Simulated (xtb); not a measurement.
**C2H5SeSi− (SMILES [Se-]C1C[SiH2]1) at GFN2-xTB**

Aim: the vertical singlet–triplet gap of C2H5SeSi− at GFN2-xTB, from 2 runs. 

Program for the calculation: xtb 6.7.1.

3 further runs of the same task are left out: 1 for a known fault of the program, 2 set aside as unsound or not needed.

## Step 1: The molecule

The species is C2H5SeSi− (9 atoms), meant as a singlet with charge -1. SMILES: `[Se-]C1C[SiH2]1`. The shape comes from GFN2-xTB, which is rough for such elements, and wasn't checked as a minimum.

Bond lengths: Se1–C2 1.935 Å, C2–C3 1.518 Å, C2–Si4 1.884 Å, C3–Si4 1.882 Å, C2–H5 1.086 Å, C3–H6 1.086 Å, C3–H7 1.082 Å, Si4–H8 1.462 Å, Si4–H9 1.448 Å. Some angles: Se1–C2–C3 119.4°, Se1–C2–Si4 121.6°, C3–C2–Si4 66.2°, C2–C3–Si4 66.3°, C2–Si4–C3 47.5°, Se1–C2–H5 109.7°, C3–C2–H5 116.2°, Si4–C2–H5 118.1°, C2–C3–H6 116.0°, C2–C3–H7 115.2°.

## Step 2: Energy and gradient at GFN2-xTB

in.coord

```
$coord angs
    -2.3708100     0.4495900     0.8310100  Se
    -0.7913800     0.3580300    -0.2822900  C
     0.5595300     0.7151600     0.3098000  C
     0.4037500    -1.0945200    -0.1814300  Si
    -1.0098800     0.7732200    -1.2612900  H
     1.1629800     1.4091500    -0.2675200  H
     0.5484200     0.9665100     1.3617900  H
     1.1481400    -1.4851300    -1.3772600  H
     0.3492400    -2.0920100     0.8671900  H
$end
```

Launch:

```bash
$ xtb in.coord --chrg -1 --uhf 0 --gfn2 --grad > run.log
```

What it wrote:

```text
* xtb version 6.7.1
[...]
          :  # basis functions                  33          :
[...]
          :  # electrons                        24          :
[...]
          :  Hamiltonian                  GFN2-xTB          :
[...]
          :  net charge                         -1          :
          :  unpaired electrons                  0          :
[...]
   *** convergence criteria satisfied after 12 iterations ***
[...]
         ::                     SUMMARY                     ::
         :::::::::::::::::::::::::::::::::::::::::::::::::::::
         :: total energy             -11.912175405395 Eh    ::
         :: gradient norm              0.000320750964 Eh/a0 ::
         :: HOMO-LUMO gap              2.769073888246 eV    ::
         ::.................................................::
         :: SCC energy               -12.031611219052 Eh    ::
         :: -> isotropic ES            0.123510674877 Eh    ::
         :: -> anisotropic ES          0.000914534113 Eh    ::
         :: -> anisotropic XC          0.005861187434 Eh    ::
         :: -> dispersion             -0.006373576286 Eh    ::
         :: repulsion energy           0.119435813656 Eh    ::
         :: add. restraining           0.000000000000 Eh    ::
         :: total charge              -1.000000000000 e     ::
         :::::::::::::::::::::::::::::::::::::::::::::::::::::
[...]
        12        2.0000           -0.1748369              -4.7576 (HOMO)
        13                         -0.0730753              -1.9885 (LUMO)
[...]
     #   Z          covCN         q      C6AA      α(0)
     1  34 Se       1.016    -1.050   264.043    28.476
     2   6 C        3.748     0.061    19.614     6.317
     3   6 C        3.716    -0.132    23.176     6.878
     4  14 Si       3.628     0.359   101.285    19.308
     5   1 H        0.925    -0.017     3.371     2.871
     6   1 H        0.925    -0.020     3.426     2.894
     7   1 H        0.925     0.019     2.754     2.595
     8   1 H        0.919    -0.136     7.019     4.143
     9   1 H        0.922    -0.084     5.023     3.505
[...]
     #   Z sym  total        # sym  WBO       # sym  WBO       # sym  WBO
 ---------------------------------------------------------------------------
     1  34 Se   1.127 --     2 C    1.023
     2   6 C    3.950 --     1 Se   1.023     3 C    1.022     5 H    0.979
                             4 Si   0.854
     3   6 C    3.958 --     2 C    1.022     7 H    0.987     6 H    0.983
                             4 Si   0.884
     4  14 Si   3.542 --     3 C    0.884     9 H    0.875     8 H    0.859
                             2 C    0.854
     5   1 H    1.000 --     2 C    0.979
     6   1 H    1.000 --     3 C    0.983
     7   1 H    1.000 --     3 C    0.987
     8   1 H    0.981 --     4 Si   0.859
     9   1 H    0.993 --     4 Si   0.875
 ---------------------------------------------------------------------------
[...]
molecular dipole:
                 x           y           z       tot (Debye)
 q only:        4.405      -1.103      -1.567
   full:        4.604      -0.823      -1.719      12.665
molecular quadrupole (traceless):
[...]
          | TOTAL ENERGY              -11.912175405395 Eh   |
          | GRADIENT NORM               0.000320750964 Eh/α |
          | HOMO-LUMO GAP               2.769073888246 eV   |
           -------------------------------------------------
[...]
```

Standard error:

```text
normal termination of xtb
```

Wall time 0.048 s (1 thread of Intel Xeon Platinum 8259CL at 2.50GHz (Skylake/Cascade Lake), shared host).

## Step 3: The triplet at the same level

start.xyz

```xyz
9
start
Se    -2.37081000     0.44959000     0.83101000
C     -0.79138000     0.35803000    -0.28229000
C      0.55953000     0.71516000     0.30980000
Si     0.40375000    -1.09452000    -0.18143000
H     -1.00988000     0.77322000    -1.26129000
H      1.16298000     1.40915000    -0.26752000
H      0.54842000     0.96651000     1.36179000
H      1.14814000    -1.48513000    -1.37726000
H      0.34924000    -2.09201000     0.86719000
```

Launch:

```bash
$ xtb start.xyz --chrg -1 -u 2 --grad > out.txt
```

What it wrote (excerpt; [...] marks lines left out):

```text
* xtb version 6.7.1
[...]
          :  # basis functions                  33          :
[...]
          :  # electrons                        24          :
[...]
          :  Hamiltonian                  GFN2-xTB          :
[...]
          :  net charge                         -1          :
          :  unpaired electrons                  2          :
[...]
   *** convergence criteria satisfied after 16 iterations ***
[...]
         ::                     SUMMARY                     ::
         :::::::::::::::::::::::::::::::::::::::::::::::::::::
         :: total energy             -11.793612893173 Eh    ::
         :: gradient norm              0.088804110189 Eh/a0 ::
         :: HOMO-LUMO gap              0.736440176798 eV    ::
         ::.................................................::
         :: SCC energy               -11.913048706830 Eh    ::
         :: -> isotropic ES            0.107554662816 Eh    ::
         :: -> anisotropic ES         -0.003011160288 Eh    ::
         :: -> anisotropic XC          0.002760280772 Eh    ::
         :: -> dispersion             -0.006690600555 Eh    ::
         :: repulsion energy           0.119435813656 Eh    ::
         :: add. restraining           0.000000000000 Eh    ::
         :: total charge              -0.999999999999 e     ::
         :::::::::::::::::::::::::::::::::::::::::::::::::::::
[...]
        13        1.0000           -0.0454806              -1.2376 (HOMO)
        14        0.0000           -0.0184169              -0.5012 (LUMO)
[...]
molecular dipole:
                 x           y           z       tot (Debye)
 q only:        3.246      -0.755      -1.144
   full:        3.135       0.371      -1.139       8.531
molecular quadrupole (traceless):
[...]
          | TOTAL ENERGY              -11.793612893173 Eh   |
          | GRADIENT NORM               0.088804110189 Eh/α |
          | HOMO-LUMO GAP               0.736440176798 eV   |
           -------------------------------------------------
[...]
```

Standard error:

```text
normal termination of xtb
```

Run time: 0.052 s. Hardware: 1 thread of Intel Xeon Platinum 8259CL at 2.50GHz (Skylake/Cascade Lake), shared host.

## Step 4: Outcome

Level: GFN2-xTB.

```
                                        quantity          value
                           singlet: total energy   -11.91218 Eh
                            singlet: HOMO energy       -4.76 eV
                            singlet: LUMO energy       -1.99 eV
                          singlet: HOMO–LUMO gap        2.77 eV
                      singlet: dispersion energy  -16.73 kJ/mol
               singlet: largest force on an atom     0.010 eV/Å
         singlet: mean polarisability (D4 model)     77.0 bohr³
                           triplet: total energy   -11.79361 Eh
            triplet: HOMO energy (partly filled)       -1.24 eV
                            triplet: LUMO energy       -0.50 eV
                      triplet: dispersion energy  -17.57 kJ/mol
               triplet: largest force on an atom     3.881 eV/Å
         triplet: mean polarisability (D4 model)     78.0 bohr³
vertical energy of the triplet above the singlet       3.226 eV
```

In words: The method runs without spin polarisation, so open shells lack the exchange term that lowers high spin: such gaps come out too high and can have the wrong sign. At this shape the triplet lies 3.23 eV (311 kJ/mol) above the singlet. Mulliken charges (singlet) run from -1.05 on Se1 to +0.36 on Si4.
